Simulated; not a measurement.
**Ga2O3: a closer look at a trial structure**

This session takes a relaxed cell of Ga2O3 and sets out to see whether it has a gap, which orbitals make up the states near it and how charge is shared, tighten the relaxation and compute its phonons.

Method: DFT PBE, scalar-relativistic, plane waves, PAW.

2 further runs of the same task are left out: 1 that didn't finish, 1 set aside as unsound or not needed.

**1. The system as given**

It takes space group Amm2 (No. 38, orthorhombic). Conventional cell: a = 3.093 Å, b = 3.970 Å, c = 9.604 Å, α = 90.00°, β = 90.00°, γ = 90.00°. Ga (site symmetry mm2) has 6 O at 1.97 to 2.07 Å as nearest neighbours. Ga (site symmetry mm2) is surrounded by 5 O at 1.85 to 2.02 Å. O (site symmetry mm2) has 4 Ga at 1.93 to 2.07 Å as nearest neighbours. O (site symmetry mm2) has 3 Ga at 1.85 to 1.97 Å as nearest neighbours. Around O (site symmetry mm2) lie 4 Ga at 2.02 to 2.06 Å.

Structure file:

```
CELL_PARAMETERS angstrom
3.09327 0.00000 0.00000
0.00000 1.98505 4.80207
0.00000 -1.98505 4.80207
ATOMIC_POSITIONS crystal
Ga 0.00000 0.10099 0.10099
Ga 0.50000 0.78175 0.78175
O 0.00000 0.66124 0.66124
O 0.50000 0.97388 0.97388
O 0.50000 0.24223 0.24223
```

The cell was relaxed beforehand at this level, from a generated guess; it is a trial structure. At a tolerance of 0.02 Å it has space group Amm2 (No. 38); it has 11.79 Å³/atom, an uncorrected energy of -1.76 eV/atom over the elements.

**2. Static run: bands, density of states and charges**

The input, input.yaml:

```yaml
crystal:
  lattice:
    - [3.093267163, 0.0, 0.0]
    - [0.0, 1.9850480365, 4.8020670103]
    - [0.0, -1.9850480365, 4.8020670103]
  atoms:
    - { symbol: Ga, position: [0.0, 0.1009853748, 0.1009853748] }
    - { symbol: Ga, position: [0.5, 0.781754652, 0.781754652] }
    - { symbol: O, position: [0.0, 0.6612411187, 0.6612411187] }
    - { symbol: O, position: [0.5, 0.9738802816, 0.9738802816] }
    - { symbol: O, position: [0.5, 0.2422296287, 0.2422296287] }
basis:
  ecutwfc: 420
kpoints:
  mp_grid: { grid: [10, 8, 8] }
  band_path:
    path:
      - [[0.0, 0.0, 0.0], [0.0, 0.5, 0.5], [0.0, 0.70728055, 0.29271945]]
      - [[0.0, 0.29271945, -0.29271945], [0.0, 0.0, 0.0], [0.5, 0.0, 0.0], [0.5, 0.29271945, -0.29271945]]
      - [[0.5, 0.70728055, 0.29271945], [0.5, 0.5, 0.5], [0.0, 0.5, 0.5]]
      - [[0.0, 0.0, 0.0], [0.0, 0.5, 0.0], [0.5, 0.5, 0.0], [0.5, 0.0, 0.0], [0.5, 0.5, 0.5]]
    npoints: 14
hamiltonian:
  xc: pbe
scf:
  occupations: { method: gaussian, width: 0.02 }
  n_extra_bands: 12
output:
  forces: true
  stress: true
  eigenvalues: true
  populations: true
  dos: { projected: true, de: 0.02, nscf_kmesh: { grid: [15, 12, 12] } }
  bader: true
  write_density: true
  write_potential: true
  elf: true
  volumetric_format: npy
```

Run with:

```bash
> dft run input.yaml --threads 1 --pin off --max-ram 2560MiB --backend cpu --events-out ev --progress --plain --runs-dir out
```

Standard output:

```text
Warning: RAYON_NUM_THREADS=1 ignored (pool sized by the plan → 1); use --threads N
scf.n_extra_bands = 12 over 22 filled bands (N_el = 44.0): the run solves 34 bands
Engine: dft, x86_64-unknown-linux-gnu
Pseudopotentials: kind: paw
Pseudopotential: Ga, paw, valence charge 13, recommended cutoff 420 eV (normal), Ga.paw
Pseudopotential: O, paw, valence charge 6, recommended cutoff 420 eV (normal), O.paw
Functional definition: PBE
  parameter kappa = 0.804
  parameter beta = 0.06672455060314922
  exchange = pbe_x(kappa = kappa, mu = beta*pi^2/3)
  correlation = pbe_c(beta = beta)
Crystal: 5 atoms, lattice volume = 58.972 Å³
Basis set: ecut = 420 eV, 1157 PW (Γ), exchange–correlation on 48×72×72 points (8 copies of the dense FFT grid, shifted against one another)
Bands: 34, of which v1, the nominal top of the filled ones, is band 22 counted from 1 (21 counted from 0)
Symmetry: 4 space group operations
Space group: Amm2 (ITA 38), of the structure as read, at distance tolerance 3.9e-5 Å
k-points: 126 of 640 (time reversal used)
Non-local potential: Ga, projectors of the file, l = 0: 2, l = 1: 2, l = 2: 3, l = 3: 1
Non-local potential: O, projectors of the file, l = 0: 2, l = 1: 2, l = 2: 1
PAW form: soft (Blöchl's): semilocal exchange-correlation on the pseudo side does not see the compensation charge
PAW one-centre angular grid: Ga, 590 points (default); XC on 64 Gauss nodes
PAW one-centre angular grid: O, 110 points (default); XC on 64 Gauss nodes
Initial density: superposition of atomic densities (neutral atoms: chi_scale 0, normalization atom), corrected by the library's trained network
Initial wavefunctions: pseudopotential atomic-orbital guess
Functional: x = pbe(κ = 0.804, μ = 0.2195149727645171), c = pbe(β = 0.06672455060314922)
SCF iter   1: F=—  HF=-9269.741859 eV  |F-HF|=—  |Δ(HF+E_count)|=         —  Δρ=1.84e-3  dr2=1.28e-3  ethr=1.77e-3  ⟨swp⟩=6.0  Hψ=18656  notcnv=0  defer=12
preconditioner: auto → none  [insulator: Δε(μ)=2.107 eV  Ē_g=20.958 eV  σ=0.020 eV  W_gap=1.00  n_scr=16 (ndim 8)  ℏωp=32.1 eV  f_vac=0.135  D(μ)=0.00/eV (n_scr^D=0)  ε∞_Penn≈3.3]
SCF iter   2: F=—  HF=-9269.742398 eV  |F-HF|=—  |Δ(HF+E_count)|=   5.39e-4  Δρ=1.57e-3  dr2=1.08e-3  ethr=2.91e-6  ⟨swp⟩=2.0  Hψ=8883  notcnv=0  defer=693
SCF iter   3: F=—  HF=-9269.742300 eV  |F-HF|=—  |Δ(HF+E_count)|=   9.86e-5  Δρ=6.12e-4  dr2=1.00e-4  ethr=2.46e-6  ⟨swp⟩=2.0  Hψ=5061  notcnv=0  defer=693
SCF iter   4: F=—  HF=-9269.742462 eV  |F-HF|=—  |Δ(HF+E_count)|=   1.62e-4  Δρ=1.96e-4  dr2=9.10e-6  ethr=2.28e-7  ⟨swp⟩=2.0  Hψ=4750  notcnv=0  defer=693
SCF iter   5: F=—  HF=-9269.742498 eV  |F-HF|=—  |Δ(HF+E_count)|=   3.69e-5  Δρ=5.46e-5  dr2=8.48e-7  ethr=2.07e-8  ⟨swp⟩=2.0  Hψ=6320  notcnv=0  defer=693
SCF iter   6: F=—  HF=-9269.742500 eV  |F-HF|=—  |Δ(HF+E_count)|=   1.47e-6  Δρ=1.91e-5  dr2=1.03e-7  ethr=1.93e-9  ⟨swp⟩=2.0  Hψ=5421  notcnv=0  defer=693
SCF iter   7: F=-9269.742500 eV  HF=-9269.742500 eV  |F-HF|=6.72e-8  |Δ(HF+E_count)|=   1.72e-7  Δρ=1.32e-5  dr2=9.12e-8  ethr=2.27e-10  ⟨swp⟩=12.4  Hψ=29693  notcnv=0
SCF 1 converged in 7 iterations: F = -9269.742500 eV  dr2 = 9.12e-8
NSCF: frozen V_eff on 158 k-points
NSCF: frozen V_eff on 344 k-points
SCF converged after 7 iterations
Free energy (F): -9269.742500 eV
Harris-Foulkes:  -9269.742500 eV  (|F-HF|=6.72e-8)
Internal energy: -9269.742500 eV  (E = F + TS)
E sigma→0 (E₀):  -9269.742500 eV
Fermi energy:    7.550462 eV
--- Per-component energies (eV) ---
  E_band       = -118.612387
  E_kinetic    = 757.552247
  E_local      = -5225.605611  (includes V_loc(G=0)·N_el)
  E_nonlocal   = 1010.417921
  E_hartree    = 2347.942624
  E_xc         = -355.357285
  E_vxc        = -393.938429  (∫ρ·V_xc dr)
  E_paw        = -4471.609988  (= ΣΔE_a)
  E_vpaw       = -962.932261  (= ΣTr[D̂ρ^β])
  E_aug_tail   = 0.007060  (compensation charges beyond the density's cutoff)
  E_ewald      = -3333.089467
  E_smearing   = -0.000000  (= −TS)
  E_closure    = 0.000000  (closes the sum)
  Σ components = -9269.742500   (vs F -9269.742500, Δ=0.00e0)
--- Forces (eV/Å), atoms counted from 1 ---
  atom   1  Ga     0.00000000    -0.00000000     0.00447940
  atom   2  Ga    -0.00000000     0.00000000     0.00041258
  atom   3  O      0.00000000     0.00000000    -0.00374372
  atom   4  O     -0.00000000     0.00000000     0.00146257
  atom   5  O      0.00000000    -0.00000000    -0.00261277
  max |Σ_I F_I| component: 1.93e-6 eV/Å
--- Stress (GPa, compression-positive) ---
        0.008572      -0.000000       0.000000
       -0.000000       0.011989      -0.000000
        0.000000      -0.000000       0.021450
  P = ⅓ Tr σ = 0.0140 GPa (0.140 kbar)
--- Band table (eV; the first three rows and the last of 126) ---
  k-point 0: bands = ["-12.2401", "-10.7113", "-10.0343", "-6.4589", "-6.4390", "-6.3151", "-6.2171", "-6.2038", "-6.1884", "-6.1046", "-6.0583", "-5.7870", "-5.2815", "0.3573", "1.4593", "3.3984", "4.4303", "4.5256", "5.4438", "5.8692", "6.1339", "6.2977", "8.6009", "12.6625", "15.2009", "16.4160", "17.3396", "17.8411", "18.5865", "18.9138", "21.9865", "22.0620", "24.7726", "25.6963"]
  k-point 1: bands = ["-12.1653", "-10.7304", "-10.0469", "-6.4575", "-6.4371", "-6.3164", "-6.2329", "-6.2173", "-6.1652", "-6.1044", "-6.0597", "-5.8244", "-5.3769", "0.1577", "1.9400", "3.4834", "3.7007", "5.0555", "5.4006", "5.6476", "6.0298", "6.2516", "9.1418", "12.8246", "15.0229", "16.3442", "16.8730", "18.4749", "18.5646", "18.8804", "21.8055", "22.0672", "25.1199", "25.2107"]
  k-point 2: bands = ["-11.9568", "-10.7975", "-10.0857", "-6.4489", "-6.4315", "-6.3209", "-6.2688", "-6.2207", "-6.1450", "-6.1005", "-6.0625", "-5.9197", "-5.6038", "0.0422", "2.5468", "3.2309", "3.7222", "4.7405", "5.2579", "5.5607", "6.1235", "6.1427", "10.1594", "13.1981", "14.6983", "15.9681", "17.0935", "17.8667", "18.5733", "19.7889", "21.3306", "21.9618", "24.7915", "25.5754"]
  k-point 125: bands = ["-11.2991", "-10.5959", "-10.4489", "-6.3562", "-6.3208", "-6.2566", "-6.2521", "-6.1058", "-6.0747", "-6.0180", "-5.9553", "-5.6465", "-5.4538", "1.1145", "1.4474", "2.6112", "3.2722", "3.3617", "3.5992", "4.8295", "4.8912", "6.0219", "12.7290", "13.1320", "14.0974", "17.5300", "17.6818", "18.2365", "19.9353", "20.0016", "20.1703", "20.7686", "22.2481", "22.6876"]
--- Löwdin populations: 5 sites ---
  site symbol       q [e]
     0     Ga     11.9617
     1     Ga     11.9709
     2      O      6.6247
     3      O      6.6437
     4      O      6.6600
  spilling = 0.003163 (of n_electrons = 44.000000)
--- Bader charges: 5 sites ---
  site symbol  charge [e]  shift [e]
     0     Ga      1.8970     0.0097
     1     Ga      1.8585     0.0124
     2      O     -1.2500     0.0080
     3      O     -1.2411     0.0080
     4      O     -1.2644     0.0060
  estimated error of the sums over rays = 4.2e-4 e
```

It took 75 s on 1 thread of Intel Xeon 6975P-C (Granite Rapids), shared host; peak memory 0.65 GiB.

Per atom:

| atom | Löwdin electrons | Bader charge (e) | Bader volume (Å³) |
| --- | --- | --- | --- |
| Ga1 | 11.96 | +1.90 | 8.2 |
| Ga2 | 11.97 | +1.86 | 8.7 |
| O3 | 6.62 | -1.25 | 12.8 |
| O4 | 6.64 | -1.24 | 15.9 |
| O5 | 6.66 | -1.26 | 13.4 |

From bands.tsv, the levels nearest the gap at the path's corners, in eV from the valence-band top:

| point | band 19 | band 20 | band 21 | band 22 | band 23 | band 24 | band 25 |
| --- | --- | --- | --- | --- | --- | --- | --- |
| Γ | -1.06 | -0.63 | -0.37 | -0.20 | 2.10 | 6.16 | 8.70 |
| Y | -1.49 | -1.24 | -0.74 | -0.22 | 4.85 | 4.92 | 6.75 |
| C0 | -1.86 | -0.94 | -0.48 | -0.36 | 4.92 | 6.94 | 8.03 |
| Σ0 | -1.86 | -0.94 | -0.48 | -0.36 | 4.92 | 6.94 | 8.03 |
| Γ | -1.06 | -0.63 | -0.37 | -0.20 | 2.10 | 6.16 | 8.70 |
| Z | -3.03 | -2.37 | -0.66 | -0.07 | 5.82 | 6.69 | 7.55 |
| A0 | -1.66 | -0.63 | -0.47 | -0.26 | 6.02 | 7.81 | 8.05 |
| E0 | -1.66 | -0.63 | -0.47 | -0.26 | 6.02 | 7.81 | 8.05 |
| T | -2.90 | -1.67 | -1.61 | -0.48 | 6.23 | 6.63 | 7.60 |
| Y | -1.49 | -1.24 | -0.74 | -0.22 | 4.85 | 4.92 | 6.75 |
| Γ | -1.06 | -0.63 | -0.37 | -0.20 | 2.10 | 6.16 | 8.70 |
| S | -1.71 | -1.15 | -0.49 | -0.27 | 4.80 | 7.30 | 8.09 |
| R | -1.30 | -0.84 | -0.36 | 0.00 | 6.37 | 7.39 | 7.81 |
| Z | -3.03 | -2.37 | -0.66 | -0.07 | 5.82 | 6.69 | 7.55 |
| T | -2.90 | -1.67 | -1.61 | -0.48 | 6.23 | 6.63 | 7.60 |

Highest filled and lowest empty level along the path:

```
distance (1/Å)  highest filled (eV)  lowest empty (eV)
          0.00                -0.20               2.10
          0.19                -0.21               2.56
          0.37                -0.22               3.48
          0.56                -0.22               4.45
          0.75                -0.23               4.88
          0.94                -0.30               4.96
          1.12                -0.41               4.99
          1.31                -0.36               4.92
          1.51                -0.21               4.66
          1.77                -0.28               3.80
          2.04                -0.25               2.57
          2.31                -0.23               2.18
          2.60                -0.34               3.49
          2.89                -0.19               5.17
          3.18                -0.08               5.84
          3.45                -0.06               5.94
          3.72                -0.11               6.31
          3.98                -0.13               6.22
          4.18                -0.26               6.02
          4.37                -0.41               6.02
          4.55                -0.47               6.12
          4.74                -0.48               6.22
          4.98                -0.49               6.19
          5.27                -0.59               5.85
          5.56                -0.59               5.24
          5.85                -0.22               4.85
          6.03                -0.24               2.52
          6.28                -0.36               3.66
          6.52                -0.27               4.58
          6.78                -0.27               4.84
          7.07                -0.27               5.62
          7.36                -0.17               6.49
          7.65                -0.01               6.38
          7.91                -0.12               6.41
          8.15                -0.21               6.26
          8.40                -0.09               5.92
          8.63                -0.09               5.83
          8.81                -0.38               5.96
          9.00                -0.53               6.15
          9.19                -0.48               6.23
```

Counts of states by energy window (eV from the valence-band top), total and by projection:

```
from  to  total  Ga 4s  Ga 4p  O 2p
  -6  -5   1.55   0.39   0.09  0.97
  -5  -4   2.06   0.19   0.32  1.42
  -4  -3   2.28   0.09   0.35  1.72
  -3  -2   2.93   0.05   0.35  2.42
  -2  -1   3.37   0.03   0.26  2.96
  -1   0   4.52   0.01   0.07  4.30
   0   1   0.00   0.00   0.00  0.00
   1   2   0.00   0.00   0.00  0.00
   2   3   0.04   0.02   0.00  0.01
   3   4   0.17   0.06   0.02  0.04
   4   5   0.48   0.17   0.09  0.12
   5   6   0.79   0.28   0.16  0.22
   6   7   1.95   0.83   0.39  0.52
   7   8   1.15   0.39   0.36  0.27
```

A further 27 or so states lie below the table's range.

Axes a, b and c in the maps are those of this run's conventional cell (a, b, c = 3.093, 3.970, 9.604 Å).

Density in a lattice plane of the grid's cell (edges 3.97 and 9.60 Å, at 0.500 of the third edge), which holds Ga and O.

Values in e/Å³, 12 rows by 6 columns:
```
 2.57  0.62  0.06  0.02  0.06  0.62
 4.47  0.57  0.25  0.48  0.25  0.57
20.07  1.00  1.64  7.62  1.64  1.00
 0.19  0.13  0.36  1.11  0.36  0.13
 0.03  0.04  0.14  0.27  0.14  0.04
 0.01  0.07  1.26  6.20  1.26  0.07
 0.02  0.06  0.62  2.57  0.62  0.06
 0.48  0.25  0.57  4.47  0.57  0.25
 7.62  1.64  1.00 20.07  1.00  1.64
 1.11  0.36  0.13  0.19  0.13  0.36
 0.27  0.14  0.04  0.03  0.04  0.14
 6.20  1.26  0.07  0.01  0.07  1.26
```
Columns run along the first of these edges and rows up along the second, over one cell in 6 and 12 even steps from the bottom left corner. Atoms in the plane (fractional): Ga at (0.00, 0.78), Ga at (0.50, 0.28), O at (0.00, 0.97), O at (0.50, 0.47), O at (0.00, 0.24), O at (0.50, 0.74).

ELF in the same plane.

Values, 12 rows by 6 columns:
```
0.81 0.71 0.08 0.02 0.08 0.71
0.06 0.17 0.39 0.75 0.39 0.17
0.08 0.16 0.78 0.28 0.78 0.16
0.11 0.08 0.46 0.79 0.46 0.08
0.02 0.02 0.11 0.19 0.11 0.02
0.01 0.27 0.84 0.51 0.84 0.27
0.02 0.08 0.71 0.81 0.71 0.08
0.75 0.39 0.17 0.06 0.17 0.39
0.28 0.78 0.16 0.08 0.16 0.78
0.79 0.46 0.08 0.11 0.08 0.46
0.19 0.11 0.02 0.02 0.02 0.11
0.51 0.84 0.27 0.01 0.27 0.84
```
Columns run along the first of these edges and rows up along the second, over one cell in 6 and 12 even steps from the bottom left corner. Atoms in the plane (fractional): Ga at (0.00, 0.78), Ga at (0.50, 0.28), O at (0.00, 0.97), O at (0.50, 0.47), O at (0.00, 0.24), O at (0.50, 0.74).

Both are smooth fields of the valence electrons: close to the nuclei they are not physical.

Maxima of ELF outside the ion cores: 0.86 beside O, off the lines to its neighbours, 0.6 Å from O; 0.85 on the O–Ga line, 0.7 Å from O; 0.84 in the shell around O, 0.6 Å from O.

**3. Tight relaxation for the response runs, on the response runs' mesh and smearing**

The input, input.yaml:

```yaml
crystal:
  lattice:
    - [3.093267163, 0.0, 0.0]
    - [0.0, 1.9850480365, 4.8020670103]
    - [0.0, -1.9850480365, 4.8020670103]
  atoms:
    - { symbol: Ga, position: [0.0, 0.1009853748, 0.1009853748] }
    - { symbol: Ga, position: [0.5, 0.781754652, 0.781754652] }
    - { symbol: O, position: [0.0, 0.6612411187, 0.6612411187] }
    - { symbol: O, position: [0.5, 0.9738802816, 0.9738802816] }
    - { symbol: O, position: [0.5, 0.2422296287, 0.2422296287] }
basis:
  ecutwfc: 420
kpoints:
  mp_grid: { grid: [10, 8, 8] }
hamiltonian:
  xc: pbe
scf:
  occupations: { method: fixed }
output:
  forces: true
  stress: true
  eigenvalues: true
relax:
  adjacent_minimum: "off"
  f_tol: 0.001
  max_steps: 60
  cell: { stress_tol: 0.01 }
```

Run with:

```bash
> dft run input.yaml --threads 1 --pin off --max-ram 2560MiB --backend cpu --events-out ev --progress --plain --runs-dir out
```

Standard output (excerpt; [...] marks lines left out):

```text
Warning: RAYON_NUM_THREADS=1 ignored (pool sized by the plan → 1); use --threads N
[...]
Pseudopotentials: kind: paw
Pseudopotential: Ga, paw, valence charge 13, recommended cutoff 420 eV (normal), Ga.paw
Pseudopotential: O, paw, valence charge 6, recommended cutoff 420 eV (normal), O.paw
Functional definition: PBE
[...]
Crystal: 5 atoms, lattice volume = 58.972 Å³
Basis set: ecut = 420 eV, 1157 PW (Γ), exchange–correlation on 48×72×72 points (8 copies of the dense FFT grid, shifted against one another)
Bands: 27, of which v1, the nominal top of the filled ones, is band 22 counted from 1 (21 counted from 0)
Symmetry: 4 space group operations
Space group: Amm2 (ITA 38), of the structure as read, at distance tolerance 3.9e-5 Å
k-points: 126 of 640 (time reversal used)
[...]
        0.000000      -0.000000      -0.005847
  P = ⅓ Tr σ = -0.0027 GPa (-0.027 kbar)
--- Band table (eV; the first three rows and the last of 126) ---
[... band rows left out ...]
[...]
--- Relaxed structure (5 steps of the walk, 5 accepted, 2 SCFs on fresh bases) ---
  F+E_penalty+E_count = -9269.74250289 eV   max|allowed force component| = 9.788e-4 eV/Å   (the final SCF, on the basis selected at the relaxed cell)
  cell:  # Å, volume = 58.9779 Å³
    - [3.093226020085423, -9.937698108461988e-21, -1.8175065330111805e-33]
    - [-6.377337319421497e-21, 1.985189323114287, 4.80226274436381]
    - [6.3773373194158544e-21, -1.985189323114287, 4.80226274436381]
  atoms:
    - { symbol: Ga, position: [-1.939224663362198e-34, 0.10101691471549563, 0.10101691471549563] }
    - { symbol: Ga, position: [0.5, 0.7817568309155662, 0.7817568309155662] }
    - { symbol: O, position: [-1.0461334641642032e-34, 0.6612160333890523, 0.6612160333890523] }
    - { symbol: O, position: [0.5, 0.9738866899766468, 0.9738866899766468] }
    - { symbol: O, position: [0.5, 0.242214586803239, 0.242214586803239] }
```

It took 76 s on 1 thread of Intel Xeon 6975P-C (Granite Rapids), shared host; peak memory 0.51 GiB.

Relaxation path:

```csv
step,energy from step 1 (eV/cell),largest force component (eV/Å),pressure (GPa),volume (Å³)
1,0.0000,0.0045,0.01,58.97
2,0.0000,0.0033,0.01,58.98
3,0.0000,0.0012,0.00,58.98
4,0.0000,0.0007,0.00,58.98
5,0.0000,0.0007,0.00,58.98
6,0.0000,0.0010,0.00,58.98
7,0.0000,0.0010,0.00,58.98
```

Step 1 is the start. Steps 5, 7 each repeat the geometry before them on a plane-wave basis chosen anew, so the energy can jump there without any move.

Lengths and angles in the start's conventional setting:

|  | before | after | change |
| --- | --- | --- | --- |
| a (Å) | 3.093 | 3.093 | 0.0 % |
| b (Å) | 3.970 | 3.970 | 0.0 % |
| c (Å) | 9.604 | 9.605 | 0.0 % |
| volume (Å³/atom) | 11.79 | 11.80 | 0.0 % |
| shortest distance (Å) | 1.845 | 1.845 | 0.0 % |
| space group (0.01 Å) | Amm2 | Amm2 | same |

Forces and stress were held to the start's 4 operations: a distortion of lower symmetry was not tested.

(Part 1 of 2 ends here.)
